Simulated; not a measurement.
A first try at a polarisability from point charges of BBrH2O, SMILES OBBr, using the program through its Python package.

`bbrh2o.py`
```python
# -*- coding: utf-8 -*-
"""Response of BBrH2O to a pair of distant point charges."""

import warnings

import dft as az
import numpy as np

warnings.simplefilter("ignore", az.DeckWarning)

molecule = (
    az.Crystal.molecule()
    .atom("O", (-0.8593, -0.7915, 0.0907))
    .atom("B", (0.3111, 0.036, 0.2176))
    .atom("Br", (0.1874, 2.0371, 0.2611))
    .atom("H", (-0.9509, -0.8431, -0.9023))
    .atom("H", (1.3616, -0.5121, 0.2914))
)

setup = (
    molecule.calculation()
    .basis(gaussian="def2-SVPD")
    .correlation("mp2")  # correlation on top of the mean field
    .hubbard("O", "p", u_eff=4.0)
    .forces()  # minus the gradient of the free energy
)
# charges +q and -q at -R and +R make a nearly even field 2 k q / R^2 at the centre
centre = np.mean([site.position_ang for site in molecule.cartesian_sites], axis=0)
field = 2 * 14.399645 * 4.0 / 30.0 ** 2


def dipole(axis, sign):
    arm = 30.0 * np.eye(3)[axis]
    pair = [{"charge": sign * 4.0, "position_ang": (centre - arm).tolist()}, {"charge": -sign * 4.0, "position_ang": (centre + arm).tolist()}]
    deck = setup.input().set(az.key.basis.gaussian.point_charges, pair)
    return np.array(az.Session.from_dict(deck).plan().execute().report["charge_distribution"]["dipole_moment_e_ang"])


print(f"field {field:.4f} V/A")
alpha = np.array([(dipole(axis, 1) - dipole(axis, -1)) / (2 * field) * 14.399645 for axis in range(3)])
print("polarisability tensor (A^3)")
print(np.array2string(alpha, precision=3, suppress_small=True))
print(f"mean {np.trace(alpha) / 3:.3f} A^3 = {np.trace(alpha) / 3 / 0.14818471:.2f} bohr^3")
```

Running `python bbrh2o.py` prints:
```text
field 0.1280 V/A
Traceback (most recent call last):
  File "bbrh2o.py", line 40, in <module>
    alpha = np.array([(dipole(axis, 1) - dipole(axis, -1)) / (2 * field) * 14.399645 for axis in range(3)])
                       ~~~~~~^^^^^^^^^
  File "bbrh2o.py", line 36, in dipole
    return np.array(az.Session.from_dict(deck).plan().execute().report["charge_distribution"]["dipole_moment_e_ang"])
                    ~~~~~~~~~~~~~~~~~~~~^^^^^^
dft.RefusalError: invalid value for `basis.gaussian`: such a run doesn't read hamiltonian.hubbard; remove what it names
```

Find the fault and give the corrected script.

The fault: a Hubbard U isn't read in a Gaussian basis. The correction:

```diff
--- before
+++ after
@@ -23,3 +23,2 @@
     .correlation("mp2")  # correlation on top of the mean field
-    .hubbard("O", "p", u_eff=4.0)
     .forces()  # minus the gradient of the free energy
```

The mended script runs so:

Running `python bbrh2o.py` prints:
```text
field 0.1280 V/A
polarisability tensor (A^3)
[[5.668 0.219 0.153]
 [0.223 8.072 0.219]
 [0.153 0.216 5.156]]
mean 6.299 A^3 = 42.51 bohr^3
```

The geometry is a force-field or estimated start, not a minimum of this method, and the basis set is short of its limit. The field of two point charges is only nearly even. It ran for 25 s on 1 thread of Arm Neoverse V1 (shared host), peak memory 0.29 GiB.
